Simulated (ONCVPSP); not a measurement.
# An ONCV potential for Pm, from input to tests

Task: generate the file, and judge it by its errors in other configurations, its logarithmic derivatives, its ghosts and its cutoff.

The numbers are computed with ONCVPSP 4.0.1.1 (patched build) (PBEsol, scalar-relativistic, spin-unpolarised reference atom).

15 further runs of the same task are left out: 7 that didn't finish, 8 set aside as unsound or not needed.

## (1) The design

The settings as typed:

- element: promethium (Pm, Z = 61)
- type: optimised norm-conserving Vanderbilt (ONCV)
- frozen core: [Kr] 4d10
- valence charge: 15
- reference configuration: 4f5 5s2 5p6 6s1 (charge +1)
- partial waves: 5s+6s: rc 1.90 bohr, ncon 4, nbas 7, qcut 5.4 1/bohr, 2 projectors; 5p: rc 1.65 bohr, ncon 4, nbas 8, qcut 4.4 1/bohr, 2 projectors, debl 3.4 Ha; d scattering state at 0.3 Ha: rc 1.80 bohr, ncon 3, nbas 8, qcut 6.1 1/bohr, 2 projectors, debl 0.9 Ha; 4f: rc 1.00 bohr, ncon 4, nbas 9, qcut 18.3 1/bohr, 2 projectors, debl 1.1 Ha
- local potential: polynomial inside 0.90 bohr (lpopt 5, dvloc0 4 Ha)
- core correction: Teter function, fcfact 3.25, rcfact 1.55

The nodes and maxima of the atom's own shells, from an earlier all-electron run, set the scale for the radii.

All-electron outer shells of the reference configuration (PBEsol, scalar-relativistic, ld1.x):

```csv
shell,level (eV),outermost node (bohr),outermost maximum (bohr)
5s,-47.98,0.70,1.29
5p,-28.75,0.75,1.46
6s,-8.31,1.72,3.50
4f,-8.20,–,0.64
5d,-7.28,0.86,2.12
6p,-5.24,2.06,4.43
```

## (2) Generating the potential

File Pm.dat:

```
# ATOM AND REFERENCE CONFIGURATION
# atsym  z   nc   nv     iexc    psfile
  Pm 61.00    9    4  -116133      upf
#
#   n    l    f
    1    0    2.00
    2    0    2.00
    2    1    6.00
    3    0    2.00
    3    1    6.00
    3    2   10.00
    4    0    2.00
    4    1    6.00
    4    2   10.00
    4    3    5.00
    5    0    2.00
    5    1    6.00
    6    0    1.00
#
# PSEUDOPOTENTIAL AND OPTIMIZATION
# lmax
    3
#
#   l,   rc,      ep,       ncon, nbas, qcut
    0    1.90    0.00    4    7    5.40
    1    1.65    0.00    4    8    4.40
    2    1.80    0.30    3    8    6.10
    3    1.00    0.00    4    9   18.30
#
# LOCAL POTENTIAL
# lloc, lpopt,  rc(5),   dvloc0
    4    5    0.90    4.00
#
# VANDERBILT-KLEINMAN-BYLANDER PROJECTORs
# l, nproj, debl
    0    2    2.30
    1    2    3.40
    2    2    0.90
    3    2    1.10
#
# MODEL CORE CHARGE
# icmod, fcfact, rcfact
    3    3.25    1.55
#
# LOG DERIVATIVE ANALYSIS
# epsh1, epsh2, depsh
   -3.00    5.00    0.02
#
# OUTPUT GRID
# rlmax, drl
    6.00    0.01
#
# TEST CONFIGURATIONS
# ncnf
    4
# nvcnf
#   n    l    f
    4
    4    3    5.00
    5    0    2.00
    5    1    6.00
    6    0    2.00
#
    4
    4    3    5.00
    5    0    2.00
    5    1    6.00
    6    0    0.00
#
    4
    4    3    4.00
    5    0    2.00
    5    1    6.00
    6    0    0.00
#
    4
    4    3    5.00
    5    0    2.00
    5    1    6.00
    6    0    1.50
#
```

Command:

```bash
$ oncvpsp.x < Pm.dat > Pm.out
```

Output in Pm.out (without the consistency checks and plot data):

```text
ONCVPSP  (Optimized Norm-Conservinng Vanderbilt PSeudopotential)
scalar-relativistic version 4.0.1.1, modified

#   n    l    f        energy (Ha)
    1    0    2.00    -1.6541213E+03
    2    0    2.00    -2.6913492E+02
    2    1    6.00    -2.4039383E+02
    3    0    2.00    -5.8852383E+01
    3    1    6.00    -4.9829230E+01
    3    2   10.00    -3.7457734E+01
    4    0    2.00    -1.1869463E+01
    4    1    6.00    -8.9084706E+00
    4    2   10.00    -4.7279471E+00
    4    3    5.00    -3.0142519E-01
    5    0    2.00    -1.7634132E+00
    5    1    6.00    -1.0566265E+00
    6    0    1.00    -3.0533132E-01

Reference configufation results
  iterations    31
  all-electron total energy (Ha)   -1.00167531D+04

Begin loop to  construct optimized pseudo wave functions
and semi-local pseudopoentials for all angular momenta

Calculating optimized projector #   1

 for l=   0

    Fraction of norm inside rc  0.843819
    Optimizing pswf for qcut=   5.39 a_B^-1,  ecut=  14.55 Ha
    Residual kinetic energy error=  1.41D-04 Ha

    Energy error per electron        Cutoff
         Ha          eV             Ha
         0.01000     0.27211        9.67
         0.00100     0.02721       12.42
         0.00010     0.00272       16.29
         0.00001     0.00027       34.13

Calculating optimized projector #   2

 for l=   0

    Fraction of norm inside rc  0.050556
    Optimizing pswf for qcut=   5.39 a_B^-1,  ecut=  14.55 Ha
    Residual kinetic energy error=  5.95D-05 Ha

    Energy error per electron        Cutoff
         Ha          eV             Ha
         0.01000     0.27211        7.64
         0.00100     0.02721       11.23
         0.00010     0.00272       14.03
         0.00001     0.00027       23.09

   Wellstate for l =  1  n =  7
     eigenvalue =   2.3434
     asymptotic potential =   2.8434
     half-point radius =  3.1319

Calculating optimized projector #   1

 for l=   1

    Fraction of norm inside rc  0.522072
    Optimizing pswf for qcut=   4.40 a_B^-1,  ecut=   9.70 Ha
    Residual kinetic energy error=  7.76D-03 Ha

    Energy error per electron        Cutoff
         Ha          eV             Ha
         0.01000     0.27211        8.74
         0.00100     0.02721       51.83
         0.00010     0.00272       73.84
         0.00001     0.00027       94.14

Calculating optimized projector #   2

 for l=   1

    Fraction of norm inside rc  0.072689
    Optimizing pswf for qcut=   4.40 a_B^-1,  ecut=   9.70 Ha
    Residual kinetic energy error=  1.53D-02 Ha

    Energy error per electron        Cutoff
         Ha          eV             Ha
         0.01000     0.27211       10.71
         0.00100     0.02721       24.91
         0.00010     0.00272       57.83
         0.00001     0.00027       79.03

WARNING wellstate: moderately localized bound state found for n= 5 l=  2
WARNING scattering state with energy  0.05000000
WARNING will be used for the first projector

   Wellstate for l =  2  n =  6
     eigenvalue =   0.0500
     asymptotic potential =   0.5500
     half-point radius =  9.0269

   Wellstate for l =  2  n =  6
     eigenvalue =   0.9500
     asymptotic potential =   1.4500
     half-point radius =  3.4572

Calculating optimized projector #   1

 for l=   2

    Fraction of norm inside rc  0.080111
    Optimizing pswf for qcut=   6.11 a_B^-1,  ecut=  18.66 Ha
    Residual kinetic energy error=  6.82D-07 Ha

    Energy error per electron        Cutoff
         Ha          eV             Ha
         0.01000     0.27211        4.44
         0.00100     0.02721        6.43
         0.00010     0.00272        8.28
         0.00001     0.00027       14.63

Calculating optimized projector #   2

 for l=   2

    Fraction of norm inside rc  0.184156
    Optimizing pswf for qcut=   6.11 a_B^-1,  ecut=  18.66 Ha
    Residual kinetic energy error=  3.75D-05 Ha

    Energy error per electron        Cutoff
         Ha          eV             Ha
         0.01000     0.27211        6.04
         0.00100     0.02721        7.77
         0.00010     0.00272        9.75
         0.00001     0.00027       90.70

   Wellstate for l =  3  n =  5
     eigenvalue =   0.7986
     asymptotic potential =   1.2986
     half-point radius =  3.3471

Calculating optimized projector #   1

 for l=   3

    Fraction of norm inside rc  0.586038
    Optimizing pswf for qcut=  18.28 a_B^-1,  ecut= 167.16 Ha
    Residual kinetic energy error=  6.77D-06 Ha

    Energy error per electron        Cutoff
         Ha          eV             Ha
         0.01000     0.27211      110.97
         0.00100     0.02721      129.30
         0.00010     0.00272      143.94
         0.00001     0.00027      159.13

Calculating optimized projector #   2

 for l=   3

    Fraction of norm inside rc  0.077961
    Optimizing pswf for qcut=  18.28 a_B^-1,  ecut= 167.16 Ha
    Residual kinetic energy error=  2.22D-07 Ha

    Energy error per electron        Cutoff
         Ha          eV             Ha
         0.01000     0.27211       97.44
         0.00100     0.02721      119.60
         0.00010     0.00272      136.91
         0.00001     0.00027      150.16

Construct Vanderbilt / Kleinmman-Bylander projectors

B matrix Hermiticity error, ll=   0
   1   2    1.2099E-04

  Orthonormal projector coefficients  1.4801E+01  1.3273E+00

B matrix Hermiticity error, ll=   1
   1   2   -3.5679E-04

  Orthonormal projector coefficients  1.3262E+01  2.0735E+00

B matrix Hermiticity error, ll=   2
   1   2   -4.0523E-05

  Orthonormal projector coefficients  6.3892E+00  6.2592E-01

B matrix Hermiticity error, ll=   3
   1   2    2.0672E-04

  Orthonormal projector coefficients -2.5601E+01 -6.9191E+00

Model core correction analysis
  based on d2Exc/dn_idn_j

d2excae - all-electron derivatives

   -1.760342D-02   -1.313289D-02   -1.039279D-02   -2.340493D-03
   -1.313258D-02   -2.486984D-02   -2.180476D-02   -2.079110D-03
   -1.039252D-02   -2.180475D-02   -2.218749D-02   -3.966971D-03
   -2.338740D-03   -2.077102D-03   -3.961527D-03   -4.205973D-02

d2excps - pseudofunction derivatives with no core correction

   -5.001046D-02   -2.081505D-02   -1.463156D-02   -3.224094D-03
   -2.081542D-02   -2.772935D-02   -2.355264D-02   -2.416632D-03
   -1.463182D-02   -2.355278D-02   -2.318441D-02   -4.183624D-03
   -3.222447D-03   -2.414661D-03   -4.178178D-03   -4.209971D-02

rms 2nd derivative error    8.737001E-03

rmatch, rhocmatch    1.0315    6.9058

Teter function model core charge with specified parameters

d2excps - pseudofunction derivatives with core correction

   -3.327363D-02   -1.491404D-02   -1.111581D-02   -2.625427D-03
   -1.491403D-02   -2.159385D-02   -1.941730D-02   -1.931910D-03
   -1.111570D-02   -1.941718D-02   -2.029896D-02   -3.888880D-03
   -2.623695D-03   -1.929889D-03   -3.883449D-03   -4.203564D-02

rms 2nd derivative error    4.174812E-03

Pseudoatom total energy  -68.240962

Diagnostic tests using Vanderbilt-Kleinman-Bylander pseudopotentials
  1 or more projectors used as specified by nproj input data

   l    rcore       rmatch      e in        delta e   norm test  slope test

   0   1.9101538   1.9681502  -1.7634132  -0.0000018   1.0001175   1.0001230
   0   1.9101538   1.9681502  -0.3053313   0.0000027   1.0000415   1.0000372

   1   1.6546906   1.7049306  -1.0566265  -0.0000073   1.0000639   1.0000861
   1   1.6546906   1.7049306   2.3433735  -0.0001441   1.0074837   1.0074837

   2   1.8100331   1.8649896   0.0500000   0.0000130   1.0000780   1.0000780
   2   1.8100331   1.8649896   0.9500000   0.0001173   1.0001784   1.0001784

   3   1.0011206   1.0315168  -0.3014252   0.0000739   1.0002561   1.0001466
   3   1.0011206   1.0315168   0.7985748  -0.0000059   1.0005068   1.0005068

 Testing for bound ghosts
   n   l    E NL Schr. Eq   E Basis Diag.   E Cutoff

       0                       -9.396546     51.87  WARNING - GHOST(-)
   1   0       -1.763415       -1.763400     51.87
   2   0       -0.305329       -0.241429     51.87

   2   1       -1.056634       -1.055793    110.21

   3   2       -0.267516       -0.243566    104.82

   4   3       -0.301351       -0.278131    491.94

 Testing for highly-localized positive-energy ghosts
       l    <radius>/rc     E Basis Diag.   E Cutoff

       1        0.263708        2.399051    110.21  WARNING - GHOST(+)

Test configuration 0

   n   l     f        eae           eps        diff
   1   0  2.0000-1654.12127673
   2   0  2.0000 -269.13492065
   2   1  6.0000 -240.39382805
   3   0  2.0000  -58.85238266
   3   1  6.0000  -49.82923022
   3   2 10.0000  -37.45773352
   4   0  2.0000  -11.86946274
   4   1  6.0000   -8.90847060
   4   2 10.0000   -4.72794706
   4   3  5.0000   -0.30142519   -0.30135128    7.39D-05
   5   0  2.0000   -1.76341320   -1.76341501   -1.81D-06
   5   1  6.0000   -1.05662653   -1.05663384   -7.31D-06
   6   0  1.0000   -0.30533132   -0.30532864    2.69D-06

    Total energies and differences
      AE_ref= -1.00167531D+04  AE_tst= -1.00167531D+04  dif=  0.00D+00
      PS_ref= -6.82409618D+01  PS_tst= -6.82409618D+01  dif= -4.12D-13
      PSP excitation error=  4.12D-13

Test configuration 1

   n   l     f        eae           eps        diff
   1   0  2.0000-1653.89925406
   2   0  2.0000 -268.91397785
   2   1  6.0000 -240.17274363
   3   0  2.0000  -58.63283256
   3   1  6.0000  -49.60965053
   3   2 10.0000  -37.23802423
   4   0  2.0000  -11.64938770
   4   1  6.0000   -8.68819718
   4   2 10.0000   -4.50734847
   4   3  5.0000   -0.08046817   -0.08050471   -3.65D-05
   5   0  2.0000   -1.53982154   -1.53980446    1.71D-05
   5   1  6.0000   -0.83360163   -0.83354955    5.21D-05
   6   0  2.0000   -0.13085151   -0.13084499    6.53D-06

    Total energies and differences
      AE_ref= -1.00167531D+04  AE_tst= -1.00169700D+04  dif= -2.17D-01
      PS_ref= -6.82409618D+01  PS_tst= -6.84575636D+01  dif= -2.17D-01
      PSP excitation error= -2.81D-04

Test configuration 2

   n   l     f        eae           eps        diff
   1   0  2.0000-1654.38173328
   2   0  2.0000 -269.39365249
   2   1  6.0000 -240.65275096
   3   0  2.0000  -59.10908689
   3   1  6.0000  -50.08597426
   3   2 10.0000  -37.71466592
   4   0  2.0000  -12.12679597
   4   1  6.0000   -9.16605707
   4   2 10.0000   -4.98593367
   4   3  5.0000   -0.55921370   -0.55905574    1.58D-04
   5   0  2.0000   -2.02427212   -2.02428526   -1.31D-05
   5   1  6.0000   -1.31527761   -1.31533290   -5.53D-05

    Total energies and differences
      AE_ref= -1.00167531D+04  AE_tst= -1.00163547D+04  dif=  3.98D-01
      PS_ref= -6.82409618D+01  PS_tst= -6.78424199D+01  dif=  3.99D-01
      PSP excitation error= -1.13D-04

Test configuration 3

   n   l     f        eae           eps        diff
   1   0  2.0000-1655.02080931
   2   0  2.0000 -270.05517396
   2   1  6.0000 -241.31094922
   3   0  2.0000  -59.80092577
   3   1  6.0000  -50.77711117
   3   2 10.0000  -38.40311745
   4   0  2.0000  -12.79929156
   4   1  6.0000   -9.83237081
   4   2 10.0000   -5.64118672
   4   3  4.0000   -1.16508905   -1.17474490   -9.66D-03
   5   0  2.0000   -2.54755474   -2.54931524   -1.76D-03
   5   1  6.0000   -1.80325951   -1.80202743    1.23D-03

    Total energies and differences
      AE_ref= -1.00167531D+04  AE_tst= -1.00155007D+04  dif=  1.25D+00
      PS_ref= -6.82409618D+01  PS_tst= -6.69859180D+01  dif=  1.26D+00
      PSP excitation error= -2.69D-03

Test configuration 4

   n   l     f        eae           eps        diff
   1   0  2.0000-1654.00489802
   2   0  2.0000 -269.01917887
   2   1  6.0000 -240.27800911
   3   0  2.0000  -58.73742065
   3   1  6.0000  -49.71425219
   3   2 10.0000  -37.34268350
   4   0  2.0000  -11.75422739
   4   1  6.0000   -8.79312912
   4   2 10.0000   -4.61243358
   4   3  5.0000   -0.18578701   -0.18576867    1.83D-05
   5   0  2.0000   -1.64638333   -1.64637609    7.24D-06
   5   1  6.0000   -0.94001937   -0.93999793    2.14D-05
   6   0  1.5000   -0.21584798   -0.21584199    5.99D-06

    Total energies and differences
      AE_ref= -1.00167531D+04  AE_tst= -1.00168833D+04  dif= -1.30D-01
      PS_ref= -6.82409618D+01  PS_tst= -6.83711178D+01  dif= -1.30D-01
      PSP excitation error= -3.28D-05
```

It took 8.8 s on 1 thread of Neoverse-N1, shared host.

The projector energies used in the d channel were 0.050, 0.950 Ha; the program set a typed value aside.

Partial waves on a coarse radial grid (AE all-electron, PS pseudo):

```csv
r (bohr),4f AE,4f PS,5p AE,5p PS
0.095,0.0477,0.0064,-0.0318,0.0083
0.190,0.2639,0.0845,0.3002,0.0316
0.285,0.5399,0.3136,0.0471,0.0665
0.380,0.7650,0.6480,-0.2984,0.1117
0.475,0.9061,0.9334,-0.4504,0.1687
0.570,0.9707,1.0603,-0.3962,0.2388
0.665,0.9802,1.0477,-0.2139,0.3195
0.760,0.9550,0.9805,0.0189,0.4044
0.855,0.9103,0.9141,0.2507,0.4877
0.950,0.8560,0.8558,0.4538,0.5679
1.045,0.7981,0.7979,0.6167,0.6470
1.140,0.7404,0.7403,0.7375,0.7255
1.235,0.6848,0.6846,0.8196,0.7977
1.330,0.6320,0.6319,0.8679,0.8531
1.425,0.5827,0.5826,0.8885,0.8830
1.520,0.5370,0.5368,0.8870,0.8861
1.615,0.4947,0.4946,0.8688,0.8687
1.710,0.4559,0.4558,0.8383,0.8383
1.805,0.4202,0.4201,0.7992,0.7991
1.900,0.3876,0.3875,0.7544,0.7544
1.995,0.3576,0.3576,0.7064,0.7063
2.090,0.3302,0.3302,0.6569,0.6568
2.185,0.3052,0.3051,0.6074,0.6073
2.280,0.2822,0.2822,0.5588,0.5588
2.375,0.2612,0.2611,0.5120,0.5120
2.470,0.2419,0.2419,0.4674,0.4674
```

Densities times 4π (e/bohr³); a dash where the program caps the true core:

```csv
r (bohr),pseudo valence,true core,model core
0.095,0.2213,–,22.19
0.285,6.66,–,20.29
0.475,20.63,–,16.94
0.665,14.76,74.06,12.87
0.855,8.951,23.42,8.844
1.045,6.591,6.278,5.457
1.235,5.245,1.613,2.986
1.425,4.021,0.4143,1.422
1.615,2.759,0.108,0.5733
1.805,1.763,0.02852,0.1851
1.995,1.09,0.007651,0.04311
2.185,0.6658,0.00208,0.005355
2.375,0.4087,0.0005718,2.685e-05
```

## (3) The configuration tests of the same run

2 tests are set aside: for configurations with 4f electrons this program's all-electron energy can differ from that of ld1.x by tens of meV, so the printed difference can't be read as the potential's error alone.

Energies count from the reference configuration 4f5 5s2 5p6 6s1; the error is all-electron less pseudo.

```tsv
valence configuration	charge	ΔE all-electron (eV)	error AE − PS (meV)
4f5 5s2 5p6 6s0	+2	10.842	-3.1
4f4 5s2 5p6 6s0	+3	34.078	-73
```

## (4) Does it scatter like the atom?

Taken from the files of the generation run. The phase is arctan(r·R′/R) of the radial function R, unwrapped, with energies in Ha. A pole is an energy at which the radial function vanishes at the test radius. The pseudo phase is shifted by a multiple of π to meet the all-electron one at the reference energy. Levels narrower than the energy grid can be missing from the poles. The last column is the largest difference on the grid between −0.5 and +0.5 Ha.

| channel | radius (bohr) | reference (Ha) | poles AE | poles PS | window around the reference with phases within 0.05 rad (Ha) | largest difference near zero (rad) |
| --- | --- | --- | --- | --- | --- | --- |
| s | 1.93 | -0.31 | -1.00 | -1.00 | the whole range | 0.000 |
| p | 1.67 | -1.06 | 1.32 | 1.32, 2.40 | below 2.4 | 0.000 |
| d | 1.83 | 0.05 | 2.43 | 2.41 | below 3.7 | 0.000 |
| f | 1.01 | -0.30 | 2.10 | 2.10 | the whole range | 0.000 |

Phases (rad) along the scan:

```csv
E (Ha),p AE,p PS,s AE,s PS
-2.98,0.943,0.940,0.920,0.920
-2.54,0.719,0.715,0.337,0.337
-2.10,0.283,0.279,-0.853,-0.853
-1.66,-0.387,-0.389,-1.337,-1.337
-1.22,-0.907,-0.907,-1.516,-1.516
-0.78,-1.179,-1.179,-1.615,-1.615
-0.34,-1.329,-1.329,-1.691,-1.691
0.10,-1.422,-1.423,-1.765,-1.765
0.54,-1.488,-1.488,-1.855,-1.855
0.98,-1.538,-1.538,-1.992,-1.992
1.42,-1.579,-1.580,-2.253,-2.256
1.86,-1.617,-1.617,-2.867,-2.878
2.30,-1.653,-1.653,-3.740,-3.755
2.74,-1.691,-4.832,-4.185,-4.195
3.18,-1.734,-4.874,-4.378,-4.386
3.62,-1.786,-4.924,-4.482,-4.489
4.06,-1.856,-4.991,-4.546,-4.554
4.50,-1.963,-5.090,-4.591,-4.599
4.94,-2.148,-5.257,-4.625,-4.635
```

## (5) Convergence and ghost test

From the same output: the cutoffs (Ha) at which the residual kinetic energy of the hardest occupied pseudo-wave falls to 1 and 0.1 mHa per electron are 129 Ha and 144 Ha.

The program's own ghost test: GHOST(-) flagged for s at -255.7 eV; GHOST(+) flagged for p at 65.3 eV.

Cutoff (Ha) at which the first wave of each channel reaches a given error (Ha per electron):

```csv
error,s,p,d,f
1.0e-02,9.7,8.7,4.4,111.0
3.2e-03,11.1,19.4,5.4,120.7
1.0e-03,12.4,51.8,6.4,129.3
3.2e-04,13.8,67.6,7.3,137.0
1.0e-04,16.3,73.8,8.3,143.9
3.2e-05,29.6,79.2,11.0,150.4
1.0e-05,34.1,94.1,14.6,159.1
```

## (6) Outcome

```
                                                quantity                         value
  cutoffs for 1 and 0.1 mHa per electron, occupied waves             129 Ha and 144 Ha
                                            bound ghosts               s at -255.69 eV
                                          GHOST(+) flags                    p at 65 eV
                            largest test error (AE − PS)  -73 meV, for 4f4 5s2 5p6 6s0
largest phase difference near zero energy, channels read                     0.000 rad
 rms error of d²Exc/dn², without and with the model core             8.74 and 4.17 mHa
                 projector energies reset by the program            d: 0.050, 0.950 Ha
```

A bound ghost (s) makes it unfit for use: electrons can fall into a state that the atom doesn't have. By total energies transferability is fair: the largest error is 73 meV on 34.1 eV, for 4f4 5s2 5p6 6s0. It counts as very hard, with 129 Ha needed at the looser tolerance. At the looser tolerance the 4f wave is the slowest; 5p needs 52 Ha. Near zero energy the phases of the channels with partial waves agree within 0.001 rad. The program also flags highly localised states, GHOST(+) (p).
